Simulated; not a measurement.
# BaN2: which structure is lowest

Aim: relax 2 candidate structures of BaN2 by the same steps and rank them by energy.

Computed with an electronic-structure code (DFT PBE, scalar-relativistic, plane waves, PAW, unless a step's input says otherwise).

4 further runs of the same task are left out: 1 that didn't finish, 3 set aside as unsound or not needed.

## Step 1: Starting point

The structure is hexagonal, space group P6/mmm (No. 191). The conventional cell has a = 3.730 Å, b = 3.730 Å, c = 4.028 Å, α = 90.00°, β = 90.00°, γ = 120.00°. Ba (site symmetry 6/mmm) has 12 N at 2.95 Å as nearest neighbours. Around N (site symmetry -6m2) lie 3 N at 2.15 Å and 6 Ba at 2.95 Å.

Structure file:

```xyz
3
Lattice="3.7303 0.0000 0.0000 -1.8651 3.2305 0.0000 0.0000 0.0000 4.0277" Properties=species:S:1:pos:R:3 pbc="T T T"
Ba    0.0000    0.0000    0.0000
N     0.0000    2.1537    2.0138
N     1.8651    1.0768    2.0138
```

This is candidate A: AlB2 type (P6/mmm, No. 191).

## Step 2: Probe: one point at the start (candidate A)

File input.yaml:

```yaml
crystal:
  lattice:
    - [3.7302513569, 0.0, 0.0]
    - [-1.8651256785, 3.2304924376, 0.0]
    - [0.0, 0.0, 4.0276800366]
  atoms:
    - { symbol: Ba, position: [0.0, 0.0, 0.0] }
    - { symbol: "N", position: [0.3333333333, 0.6666666667, 0.5] }
    - { symbol: "N", position: [0.6666666667, 0.3333333333, 0.5] }
basis:
  ecutwfc: 420
kpoints:
  mp_grid: { grid: [6, 6, 4] }
hamiltonian:
  xc: pbe
scf:
  occupations: { method: gaussian, width: 0.1 }
  lower_state_search: "off"
output:
  forces: true
  stress: true
  eigenvalues: true
```

Command:

```console
> dft run input.yaml --threads 1 --pin off --max-ram 2560MiB --backend cpu --events-out ev --progress --plain --runs-dir out
```

What it wrote, shortened:

```text
Warning: RAYON_NUM_THREADS=1 ignored (pool sized by the plan → 1); use --threads N
[...]
Pseudopotentials: kind: paw
Pseudopotential: Ba, paw, valence charge 10, recommended cutoff 420 eV (normal), Ba.paw
Pseudopotential: N, paw, valence charge 5, recommended cutoff 420 eV (normal), N.paw
Functional definition: PBE
[...]
Crystal: 3 atoms, lattice volume = 48.536 Å³
Basis set: ecut = 420 eV, 949 PW (Γ), exchange–correlation on 50×50×54 points (8 copies of the dense FFT grid, shifted against one another)
Bands: 14, of which v1, the nominal top of the filled ones, is band 10 counted from 1 (9 counted from 0)
Symmetry: 24 space group operations
Space group: P6/mmm (ITA 191), of the structure as read, at distance tolerance 3.6e-5 Å
[...]
SCF converged after 7 iterations
Free energy (F): -6714.890539 eV
[...]
E sigma→0 (E₀):  -6714.889725 eV
Entropy (-TS):   -0.001628 eV (-0.543 meV/atom)
Fermi energy:    9.987281 eV
[...]
--- Forces (eV/Å), atoms counted from 1 ---
  atom   1  Ba    -0.00000000    -0.00000000     0.00000000
  atom   2  N      0.00000000    -0.00000000     0.00000000
  atom   3  N      0.00000000     0.00000000    -0.00000000
[...]
--- Stress (GPa, compression-positive) ---
       -5.841559       0.000000       0.000000
        0.000000      -5.841559      -0.000000
        0.000000      -0.000000      -2.970117
  P = ⅓ Tr σ = -4.8844 GPa (-48.844 kbar)
--- Band table (eV; the first three rows and the last of 21) ---
  k-point 0: bands = ["-16.9715", "-5.2416", "-2.1155", "-1.4085", "-1.4085", "-0.0454", "6.3805", "6.3805", "7.8332", "10.5100", "10.8705", "10.8705", "11.1549", "15.3212"]
[...]
```

Run time: 1.3 s. Hardware: 1 thread of Arm Neoverse V2, shared host; peak memory 0.28 GiB.

Read-out: pressure -4.9 GPa, largest force 0.00 eV/Å, gap on this mesh none (metal). With stress or forces this large, a rough relaxation on a coarse mesh goes ahead of the careful one.

## Step 3: Coarse relaxation (candidate A)

input.yaml, as its differences from that of step 2:

```diff
@@ -22 +22,6 @@
   eigenvalues: true
+relax:
+  adjacent_minimum: "off"
+  f_tol: 0.04
+  max_steps: 70
+  cell: { stress_tol: 0.4 }
```

Command:

```console
> dft run input.yaml --threads 1 --pin off --max-ram 2560MiB --backend cpu --events-out ev --progress --plain --runs-dir out
```

What it wrote:

```text
Warning: RAYON_NUM_THREADS=1 ignored (pool sized by the plan → 1); use --threads N
Engine: dft, aarch64-unknown-linux-gnu
Pseudopotentials: kind: paw
Pseudopotential: Ba, paw, valence charge 10, recommended cutoff 420 eV (normal), Ba.paw
Pseudopotential: N, paw, valence charge 5, recommended cutoff 420 eV (normal), N.paw
Functional definition: PBE
  parameter kappa = 0.804
  parameter beta = 0.06672455060314922
  exchange = pbe_x(kappa = kappa, mu = beta*pi^2/3)
  correlation = pbe_c(beta = beta)
Crystal: 3 atoms, lattice volume = 48.536 Å³
Basis set: ecut = 420 eV, 949 PW (Γ), exchange–correlation on 50×50×54 points (8 copies of the dense FFT grid, shifted against one another)
Bands: 14, of which v1, the nominal top of the filled ones, is band 10 counted from 1 (9 counted from 0)
Symmetry: 24 space group operations
Space group: P6/mmm (ITA 191), of the structure as read, at distance tolerance 3.6e-5 Å
k-points: 21 of 144
Non-local potential: Ba, projectors of the file, l = 0: 3, l = 1: 2, l = 2: 2, l = 3: 2
Non-local potential: N, projectors of the file, l = 0: 2, l = 1: 2, l = 2: 1
PAW form: soft (Blöchl's): semilocal exchange-correlation on the pseudo side does not see the compensation charge
PAW one-centre angular grid: Ba, 194 points (default); XC on 64 Gauss nodes
PAW one-centre angular grid: N, 110 points (default); XC on 64 Gauss nodes
Initial density: superposition of atomic densities (neutral atoms: chi_scale 0, normalization atom), corrected by the library's trained network
Initial wavefunctions: pseudopotential atomic-orbital guess
Functional: x = pbe(κ = 0.804, μ = 0.2195149727645171), c = pbe(β = 0.06672455060314922)
SCF iter   1: F=—  HF=-6714.890479 eV  |F-HF|=—  |Δ(HF+E_count)|=         —  Δρ=2.23e-3  dr2=2.27e-3  ethr=1.77e-3  ⟨swp⟩=7.6  Hψ=1899  notcnv=0
preconditioner: auto → none  [metal: Δε(μ)=0.085 eV  Ē_g=11.012 eV  σ=0.100 eV  W_gap=0.41  n_scr=8 (ndim 8)  ℏωp=22.6 eV  f_vac=0.000  D(μ)=0.32/eV (n_scr^D=0)  sad-step TF]
SCF iter   2: F=—  HF=-6714.890522 eV  |F-HF|=—  |Δ(HF+E_count)|=   4.30e-5  Δρ=1.40e-3  dr2=1.43e-3  ethr=1.13e-5  ⟨swp⟩=1.7  Hψ=529  notcnv=0
SCF iter   3: F=—  HF=-6714.890595 eV  |F-HF|=—  |Δ(HF+E_count)|=   7.32e-5  Δρ=9.13e-4  dr2=4.63e-4  ethr=7.13e-6  ⟨swp⟩=2.0  Hψ=464  notcnv=0
SCF iter   4: F=—  HF=-6714.890486 eV  |F-HF|=—  |Δ(HF+E_count)|=   1.09e-4  Δρ=2.07e-4  dr2=2.76e-5  ethr=2.32e-6  ⟨swp⟩=2.0  Hψ=375  notcnv=0
SCF iter   5: F=—  HF=-6714.890538 eV  |F-HF|=—  |Δ(HF+E_count)|=   5.24e-5  Δρ=3.88e-5  dr2=4.72e-7  ethr=1.38e-7  ⟨swp⟩=2.1  Hψ=395  notcnv=0
SCF iter   6: F=—  HF=-6714.890539 eV  |F-HF|=—  |Δ(HF+E_count)|=   8.63e-7  Δρ=1.64e-5  dr2=1.85e-7  ethr=5.00e-10  ⟨swp⟩=6.9  Hψ=1668  notcnv=0
SCF iter   7: F=-6714.890539 eV  HF=-6714.890539 eV  |F-HF|=7.58e-9  |Δ(HF+E_count)|=   4.92e-8  Δρ=3.72e-6  dr2=9.77e-9  ethr=5.00e-10  ⟨swp⟩=4.0  Hψ=953  notcnv=0
SCF 1 converged in 7 iterations: F = -6714.890539 eV  dr2 = 9.77e-9
relax step   1: F+E_penalty+E_count = -6714.89053925 eV  Δ(F+E_penalty+E_count) = +0.000e0 eV  max|allowed force component| = 1.036e-15 eV/Å  Δτ_max = 0.0000 Å  P = -4.884 GPa  Ω = 48.536 Å³  (7 SCF iters, dr2 threshold 1.00e-7 eV, accepted)
Crystal: 3 atoms, lattice volume = 43.326 Å³
Basis set: ecut = 420 eV, 841 PW (Γ), exchange–correlation on 50×50×54 points (8 copies of the dense FFT grid, shifted against one another)
Initial density: handed on by an earlier stage of this run
Initial wavefunctions: those handed on with the density
iter 1 solved again at ethr=1.01e-4 eV; its pass at ethr=3.10e-3 eV (dr2=2.02e-2 eV) is discarded
SCF iter   1: F=—  HF=-6714.904164 eV  |F-HF|=—  |Δ(HF+E_count)|=         —  Δρ=5.89e-3  dr2=2.01e-2  ethr=1.01e-4  ⟨swp⟩=1.0  Hψ=2204  notcnv=0
preconditioner: auto → none  [insulator: Δε(μ)=0.212 eV  Ē_g=11.402 eV  σ=0.100 eV  W_gap=0.52  n_scr=8 (ndim 8)  ℏωp=23.9 eV  f_vac=0.000  D(μ)=0.20/eV (n_scr^D=0)  ε∞_Penn≈5.4]
SCF iter   2: F=—  HF=-6714.896948 eV  |F-HF|=—  |Δ(HF+E_count)|=   7.22e-3  Δρ=2.83e-3  dr2=2.17e-3  ethr=1.00e-4  ⟨swp⟩=2.6  Hψ=500  notcnv=0
SCF iter   3: F=—  HF=-6714.896340 eV  |F-HF|=—  |Δ(HF+E_count)|=   6.08e-4  Δρ=4.68e-4  dr2=8.10e-5  ethr=1.09e-5  ⟨swp⟩=2.5  Hψ=481  notcnv=0
SCF iter   4: F=—  HF=-6714.896335 eV  |F-HF|=—  |Δ(HF+E_count)|=   4.57e-6  Δρ=1.31e-4  dr2=3.56e-6  ethr=4.05e-7  ⟨swp⟩=2.4  Hψ=462  notcnv=0
iter 5 did not close the SCF: its close was put off for the readings that it lacked (scf_convergence_deferred on its scf_iter line)
SCF iter   5: F=-6714.896339 eV  HF=-6714.896339 eV  |F-HF|=1.70e-7  |Δ(HF+E_count)|=   4.01e-6  Δρ=2.43e-5  dr2=1.31e-7  ethr=1.78e-8  ⟨swp⟩=2.1  Hψ=470  notcnv=0
SCF iter   6: F=-6714.896339 eV  HF=-6714.896339 eV  |F-HF|=5.81e-10  |Δ(HF+E_count)|=   2.00e-7  Δρ=1.22e-6  dr2=2.72e-10  ethr=6.55e-10  ⟨swp⟩=3.7  Hψ=1401  notcnv=0
SCF 2 converged in 6 iterations: F = -6714.896339 eV  dr2 = 2.72e-10
relax step   2: F+E_penalty+E_count = -6714.89633931 eV  Δ(F+E_penalty+E_count) = -5.800e-3 eV  max|allowed force component| = 1.804e-15 eV/Å  Δτ_max = 0.0000 Å  P = +6.198 GPa  Ω = 43.326 Å³  energy of the carried Pulay correction = +1.293e-2 eV  (6 SCF iters, dr2 threshold 3.00e-7 eV, rejected (line search))
Crystal: 3 atoms, lattice volume = 46.587 Å³
Basis set: ecut = 420 eV, 901 PW (Γ), exchange–correlation on 50×50×54 points (8 copies of the dense FFT grid, shifted against one another)
iter 1 solved again at ethr=4.77e-5 eV; its pass at ethr=3.10e-3 eV (dr2=9.55e-3 eV) is discarded
SCF iter   1: F=—  HF=-6714.946434 eV  |F-HF|=—  |Δ(HF+E_count)|=         —  Δρ=4.10e-3  dr2=9.51e-3  ethr=4.77e-5  ⟨swp⟩=1.0  Hψ=2142  notcnv=0
preconditioner: auto → none  [insulator: Δε(μ)=0.138 eV  Ē_g=11.165 eV  σ=0.100 eV  W_gap=0.51  n_scr=8 (ndim 8)  ℏωp=23.1 eV  f_vac=0.000  D(μ)=0.33/eV (n_scr^D=0)  ε∞_Penn≈5.3]
SCF iter   2: F=—  HF=-6714.943529 eV  |F-HF|=—  |Δ(HF+E_count)|=   2.90e-3  Δρ=2.04e-3  dr2=1.06e-3  ethr=4.76e-5  ⟨swp⟩=2.5  Hψ=439  notcnv=0
SCF iter   3: F=—  HF=-6714.943344 eV  |F-HF|=—  |Δ(HF+E_count)|=   1.85e-4  Δρ=3.96e-4  dr2=5.49e-5  ethr=5.28e-6  ⟨swp⟩=2.9  Hψ=479  notcnv=0
SCF iter   4: F=—  HF=-6714.943404 eV  |F-HF|=—  |Δ(HF+E_count)|=   5.99e-5  Δρ=9.76e-5  dr2=1.89e-6  ethr=2.75e-7  ⟨swp⟩=2.6  Hψ=475  notcnv=0
SCF iter   5: F=—  HF=-6714.943407 eV  |F-HF|=—  |Δ(HF+E_count)|=   3.02e-6  Δρ=1.56e-5  dr2=5.21e-8  ethr=9.44e-9  ⟨swp⟩=2.1  Hψ=479  notcnv=0
SCF iter   6: F=-6714.943407 eV  HF=-6714.943407 eV  |F-HF|=3.40e-10  |Δ(HF+E_count)|=   8.28e-8  Δρ=8.17e-7  dr2=1.93e-10  ethr=9.60e-12  ⟨swp⟩=4.8  Hψ=1541  notcnv=0
SCF 3 converged in 6 iterations: F = -6714.943407 eV  dr2 = 1.93e-10
relax step   3: F+E_penalty+E_count = -6714.94340734 eV  Δ(F+E_penalty+E_count) = -5.287e-2 eV  max|allowed force component| = 8.188e-16 eV/Å  Δτ_max = 0.0000 Å  P = -1.805 GPa  Ω = 46.587 Å³  energy of the carried Pulay correction = +4.166e-3 eV  (6 SCF iters, accepted)
Crystal: 3 atoms, lattice volume = 45.484 Å³
Basis set: ecut = 420 eV, 865 PW (Γ), exchange–correlation on 50×50×54 points (8 copies of the dense FFT grid, shifted against one another)
iter 1 solved again at ethr=9.90e-6 eV; its pass at ethr=3.10e-3 eV (dr2=1.98e-3 eV) is discarded
SCF iter   1: F=—  HF=-6714.953852 eV  |F-HF|=—  |Δ(HF+E_count)|=         —  Δρ=1.81e-3  dr2=1.96e-3  ethr=9.90e-6  ⟨swp⟩=1.3  Hψ=2171  notcnv=0
preconditioner: auto → none  [insulator: Δε(μ)=0.127 eV  Ē_g=11.261 eV  σ=0.100 eV  W_gap=0.59  n_scr=8 (ndim 8)  ℏωp=23.4 eV  f_vac=0.000  D(μ)=0.36/eV (n_scr^D=0)  ε∞_Penn≈5.3]
SCF iter   2: F=—  HF=-6714.953113 eV  |F-HF|=—  |Δ(HF+E_count)|=   7.39e-4  Δρ=7.31e-4  dr2=1.81e-4  ethr=9.79e-6  ⟨swp⟩=2.1  Hψ=505  notcnv=0
SCF iter   3: F=—  HF=-6714.953122 eV  |F-HF|=—  |Δ(HF+E_count)|=   9.04e-6  Δρ=1.39e-4  dr2=3.23e-6  ethr=9.06e-7  ⟨swp⟩=2.8  Hψ=516  notcnv=0
SCF iter   4: F=—  HF=-6714.953123 eV  |F-HF|=—  |Δ(HF+E_count)|=   1.29e-6  Δρ=4.91e-5  dr2=4.42e-7  ethr=1.62e-8  ⟨swp⟩=2.5  Hψ=485  notcnv=0
iter 5 did not close the SCF: its close was put off for the readings that it lacked (scf_convergence_deferred on its scf_iter line)
SCF iter   5: F=-6714.953124 eV  HF=-6714.953124 eV  |F-HF|=6.77e-9  |Δ(HF+E_count)|=   2.48e-7  Δρ=5.60e-6  dr2=6.06e-9  ethr=2.21e-9  ⟨swp⟩=2.4  Hψ=467  notcnv=0
SCF iter   6: F=-6714.953124 eV  HF=-6714.953124 eV  |F-HF|=4.55e-12  |Δ(HF+E_count)|=   7.79e-9  Δρ=3.37e-7  dr2=2.93e-11  ethr=3.03e-11  ⟨swp⟩=2.2  Hψ=976  notcnv=0
SCF 4 converged in 6 iterations: F = -6714.953124 eV  dr2 = 2.93e-11
relax step   4: F+E_penalty+E_count = -6714.95312357 eV  Δ(F+E_penalty+E_count) = -9.716e-3 eV  max|allowed force component| = 1.480e-15 eV/Å  Δτ_max = 0.0000 Å  P = +0.156 GPa  Ω = 45.484 Å³  energy of the carried Pulay correction = +6.513e-3 eV  (6 SCF iters, dr2 threshold 3.00e-7 eV, accepted)
Initial wavefunctions: pseudopotential atomic-orbital guess (no wavefunctions were taken with the density)
iter 1 solved again at ethr=1.18e-6 eV; its pass at ethr=3.10e-3 eV (dr2=2.36e-4 eV) is discarded
SCF iter   1: F=—  HF=-6714.948713 eV  |F-HF|=—  |Δ(HF+E_count)|=         —  Δρ=2.19e-4  dr2=2.90e-6  ethr=1.18e-6  ⟨swp⟩=2.0  Hψ=2553  notcnv=0
preconditioner: auto → none  [metal: Δε(μ)=0.101 eV  Ē_g=11.265 eV  σ=0.100 eV  W_gap=0.49  n_scr=8 (ndim 8)  ℏωp=23.4 eV  f_vac=0.000  D(μ)=0.36/eV (n_scr^D=0)]
SCF iter   2: F=—  HF=-6714.948777 eV  |F-HF|=—  |Δ(HF+E_count)|=   6.40e-5  Δρ=1.04e-4  dr2=5.33e-7  ethr=1.45e-8  ⟨swp⟩=2.0  Hψ=491  notcnv=0
SCF iter   3: F=—  HF=-6714.948780 eV  |F-HF|=—  |Δ(HF+E_count)|=   3.24e-6  Δρ=1.95e-5  dr2=4.05e-8  ethr=2.66e-9  ⟨swp⟩=2.0  Hψ=490  notcnv=0
iter 4 did not close the SCF: its close was put off for the readings that it lacked (scf_convergence_deferred on its scf_iter line)
SCF iter   4: F=-6714.948780 eV  HF=-6714.948780 eV  |F-HF|=9.32e-10  |Δ(HF+E_count)|=   1.13e-7  Δρ=2.59e-6  dr2=1.08e-9  ethr=2.02e-10  ⟨swp⟩=2.0  Hψ=489  notcnv=0
iter 5 did not close the SCF: its close was put off for the readings that it lacked (scf_convergence_deferred on its scf_iter line)
SCF iter   5: F=-6714.948780 eV  HF=-6714.948780 eV  |F-HF|=3.46e-11  |Δ(HF+E_count)|=   1.28e-9  Δρ=3.72e-7  dr2=1.87e-11  ethr=5.42e-12  ⟨swp⟩=2.1  Hψ=491  notcnv=0
SCF iter   6: F=-6714.948780 eV  HF=-6714.948780 eV  |F-HF|=1.82e-12  |Δ(HF+E_count)|=  3.55e-11  Δρ=4.13e-8  dr2=1.68e-13  ethr=1.00e-12  ⟨swp⟩=2.1  Hψ=862  notcnv=0
SCF 5 converged in 6 iterations: F = -6714.948780 eV  dr2 = 1.68e-13
relax step   5: F+E_penalty+E_count = -6714.94878031 eV  Δ(F+E_penalty+E_count) = +4.343e-3 eV  max|allowed force component| = 1.184e-15 eV/Å  Δτ_max = 0.0000 Å  P = -0.031 GPa  Ω = 45.484 Å³  stress off target by 1.04e-1 GPa  SCF on the basis re-selected at this cell (its energy is not comparable with the rows above)  (6 SCF iters)
basis re-selected at this cell: Δ(F+E_penalty+E_count) = +4.343e-3 eV, ΔP = -0.186 GPa vs the last step (what re-selecting the basis moved, of the pressure what is left beyond the Pulay correction that the steps carried, after the strain that the cell walked since its last selection, with what the two solves' SCF thresholds leave and, on support functions, any second-order correction that the steps lacked; it is no measure of the basis error at this ecutwfc). This SCF's stress stands 1.04e-1 GPa from its target on what of the cell is left free (relax.cell.stress_tol is 4.00e-1 GPa) and its largest allowed force component is 1.18e-15 eV/Å (relax.f_tol is 4.00e-2 eV/Å): within both
SCF converged after 6 iterations
Free energy (F): -6714.948780 eV
Harris-Foulkes:  -6714.948780 eV  (|F-HF|=1.82e-12)
Internal energy: -6714.946994 eV  (E = F + TS)
E sigma→0 (E₀):  -6714.947887 eV
Entropy (-TS):   -0.001786 eV (-0.595 meV/atom)
Fermi energy:    11.037260 eV
--- Per-component energies (eV) ---
  E_band       = 18.458276
  E_kinetic    = 416.745825
  E_local      = -476.829646  (includes V_loc(G=0)·N_el)
  E_nonlocal   = 150.995690
  E_hartree    = 142.431596
  E_xc         = -287.094236
  E_vxc        = -286.814162  (∫ρ·V_xc dr)
  E_paw        = -5477.378426  (= ΣΔE_a)
  E_vpaw       = -70.502776  (= ΣTr[D̂ρ^β])
  E_aug_tail   = 0.000152  (compensation charges beyond the density's cutoff)
  E_ewald      = -1183.817950
  E_smearing   = -0.001786  (= −TS)
  E_closure    = 0.000000  (closes the sum)
  Σ components = -6714.948780   (vs F -6714.948780, Δ=0.00e0)
--- Forces (eV/Å), atoms counted from 1 ---
  atom   1  Ba    -0.00000000     0.00000000     0.00000000
  atom   2  N      0.00000000     0.00000000    -0.00000000
  atom   3  N     -0.00000000    -0.00000000     0.00000000
  max |Σ_I F_I| component: 2.96e-16 eV/Å
--- Stress (GPa, compression-positive) ---
        0.005553      -0.000000       0.000000
       -0.000000       0.005553      -0.000000
        0.000000      -0.000000      -0.103707
  P = ⅓ Tr σ = -0.0309 GPa (-0.309 kbar)
--- Band table (eV; the first three rows and the last of 21) ---
  k-point 0: bands = ["-16.0989", "-4.7272", "-1.3089", "-0.2932", "-0.2932", "1.2553", "7.0951", "7.0951", "8.6860", "11.5698", "11.9437", "11.9761", "11.9761", "16.2297"]
  k-point 1: bands = ["-16.0475", "-5.3827", "-0.4334", "-0.2439", "-0.2439", "1.2874", "7.1832", "7.1832", "7.6712", "11.2474", "11.4851", "11.4851", "13.0115", "15.5310"]
  k-point 2: bands = ["-15.9946", "-5.8805", "-0.1934", "-0.1934", "0.3442", "1.3202", "6.7793", "7.2766", "7.2766", "10.9586", "11.0598", "11.0598", "14.4516", "14.9777"]
  k-point 20: bands = ["-15.6094", "-2.6887", "-2.6887", "-1.8213", "-1.8213", "-1.5716", "6.7804", "9.3691", "9.3691", "10.4410", "10.4410", "14.6159", "17.1954", "17.1954"]
--- Relaxed structure (4 steps of the walk, 3 accepted, 1 SCFs on fresh bases) ---
  F+E_penalty+E_count = -6714.94878031 eV   max|allowed force component| = 1.184e-15 eV/Å   (the final SCF, on the basis selected at the relaxed cell)
  cell:  # Å, volume = 45.4836 Å³
    - [3.6119797892665657, 2.795231338990671e-11, -4.726821783657046e-33]
    - [-1.8059898946574904, 3.128066255446833, 2.135991572759818e-33]
    - [-3.6860136648703646e-33, -2.8353951268233578e-33, 4.025631342405353]
  atoms:
    - { symbol: Ba, position: [2.014331253570851e-34, -3.3120680544815114e-35, -1.2950532859238585e-35] }
    - { symbol: N, position: [0.33333333333333337, 0.6666666666666667, 0.5] }
    - { symbol: N, position: [0.6666666666666666, 0.3333333333333333, 0.5] }
```

Wall time 6 s (1 thread of Arm Neoverse V2, shared host); peak memory 0.3 GiB.

The steps of the relaxation:

| step | E - E(step 1) (eV/cell) | largest force component (eV/Å) | pressure (GPa) | volume (Å³) |
| --- | --- | --- | --- | --- |
| 1 | 0.0000 | 0.0000 | -4.88 | 48.54 |
| 2 | -0.0058 | 0.0000 | 6.20 | 43.33 |
| 3 | -0.0529 | 0.0000 | -1.80 | 46.59 |
| 4 | -0.0626 | 0.0000 | 0.16 | 45.48 |
| 5 | -0.0582 | 0.0000 | -0.03 | 45.48 |

Step 1 is the start. Step 5 repeats the geometry before it on a plane-wave basis chosen anew for that cell, so its energy need not be comparable with the rows above. Step 2 was tried and not accepted. The walk judges its steps with a correction for the finite basis (Pulay term) that this column leaves out, so accepted steps can climb here and lower ones be refused.

|  | before | after | change |
| --- | --- | --- | --- |
| a (Å) | 3.730 | 3.612 | -3.2 % |
| b (Å) | 3.730 | 3.612 | -3.2 % |
| c (Å) | 4.028 | 4.026 | -0.1 % |
| volume (Å³/atom) | 16.18 | 15.16 | -6.3 % |
| shortest distance (Å) | 2.154 | 2.085 | -3.2 % |
| space group (0.01 Å) | P6/mmm | P6/mmm | same |

The run keeps the 24 symmetry operations of the start, so it could not have lowered the symmetry.

## Step 4: Relaxing cell and atoms (candidate A)

File input.yaml:

```yaml
crystal:
  lattice:
    - [3.6119797893, 0.0, 0.0]
    - [-1.8059898946, 3.1280662555, 0.0]
    - [0.0, 0.0, 4.0256313424]
  atoms:
    - { symbol: Ba, position: [0.0, 0.0, 0.0] }
    - { symbol: "N", position: [0.3333333333, 0.6666666667, 0.5] }
    - { symbol: "N", position: [0.6666666667, 0.3333333333, 0.5] }
basis:
  ecutwfc: 420
kpoints:
  mp_grid: { grid: [12, 12, 12] }
hamiltonian:
  xc: pbe
scf:
  occupations: { method: gaussian, width: 0.1 }
output:
  forces: true
  stress: true
  eigenvalues: true
relax:
  adjacent_minimum: "off"
  f_tol: 0.01
  max_steps: 80
  cell: { stress_tol: 0.05 }
```

Command:

```console
> dft run input.yaml --threads 1 --pin off --max-ram 2560MiB --backend cpu --events-out ev --progress --plain --runs-dir out
```

What it wrote, shortened:

```text
Warning: RAYON_NUM_THREADS=1 ignored (pool sized by the plan → 1); use --threads N
[...]
Pseudopotentials: kind: paw
Pseudopotential: Ba, paw, valence charge 10, recommended cutoff 420 eV (normal), Ba.paw
Pseudopotential: N, paw, valence charge 5, recommended cutoff 420 eV (normal), N.paw
Functional definition: PBE
[...]
Crystal: 3 atoms, lattice volume = 45.484 Å³
[...]
  cell:  # Å, volume = 45.2883 Å³
    - [3.6000383840140064, -2.8772021525705644e-11, 9.419202336443224e-34]
    - [-1.8000191919820856, 3.1177246951695934, -2.1780350798497887e-34]
    - [1.3574882688495324e-33, 3.2579718452388783e-34, 4.034981396357144]
  atoms:
    - { symbol: Ba, position: [-9.244696269425479e-34, -4.7887269329087705e-35, 3.859831587567199e-34] }
    - { symbol: N, position: [0.33333333333333326, 0.6666666666666665, 0.5] }
    - { symbol: N, position: [0.6666666666666665, 0.33333333333333326, 0.5] }
```

Run time: 22 s. Hardware: 1 thread of Arm Neoverse V2, shared host; peak memory 0.37 GiB.

The steps of the relaxation:

```
step  energy from step 1 (eV/cell)  largest force component (eV/Å)  pressure (GPa)  volume (Å³)
   1                        0.0000                          0.0000           -0.26        45.48
   2                       -0.0003                          0.0000           -0.30        45.42
   3                       -0.0009                          0.0000            0.02        45.29
   4                       -0.0006                          0.0000            0.00        45.29
```

Step 1 is the start. Step 4 repeats the geometry before it on a plane-wave basis chosen anew for that cell, so its energy need not be comparable with the rows above.

|  | before | after | change |
| --- | --- | --- | --- |
| a (Å) | 3.612 | 3.600 | -0.3 % |
| b (Å) | 3.612 | 3.600 | -0.3 % |
| c (Å) | 4.026 | 4.035 | +0.2 % |
| volume (Å³/atom) | 15.16 | 15.10 | -0.4 % |
| shortest distance (Å) | 2.085 | 2.078 | -0.3 % |
| space group (0.01 Å) | P6/mmm | P6/mmm | same |

Forces and stress were held to the start's 24 operations: a distortion of lower symmetry was not tested.

## Step 5: Candidate B: cubic Laves (C15) type (Fd-3m, No. 227)

It takes space group Fd-3m (No. 227, cubic). The conventional cell has a = 7.475 Å, b = 7.475 Å, c = 7.475 Å, α = 90.00°, β = 90.00°, γ = 90.00°. Ba (site symmetry -43m) is surrounded by 12 N at 3.10 Å and 4 Ba at 3.24 Å. N (site symmetry -3m) has 6 N at 2.64 Å and 6 Ba at 3.10 Å as nearest neighbours.

```
Ba N
1.0
     0.00000    3.73763    3.73763
     3.73763    0.00000    3.73763
     3.73763    3.73763    0.00000
Ba N
2 4
Direct
  0.00000 0.00000 0.00000
  0.25000 0.25000 0.25000
  0.62500 0.62500 0.62500
  0.12500 0.62500 0.62500
  0.62500 0.62500 0.12500
  0.62500 0.12500 0.62500
```

(Continued in part 2 of 3.)
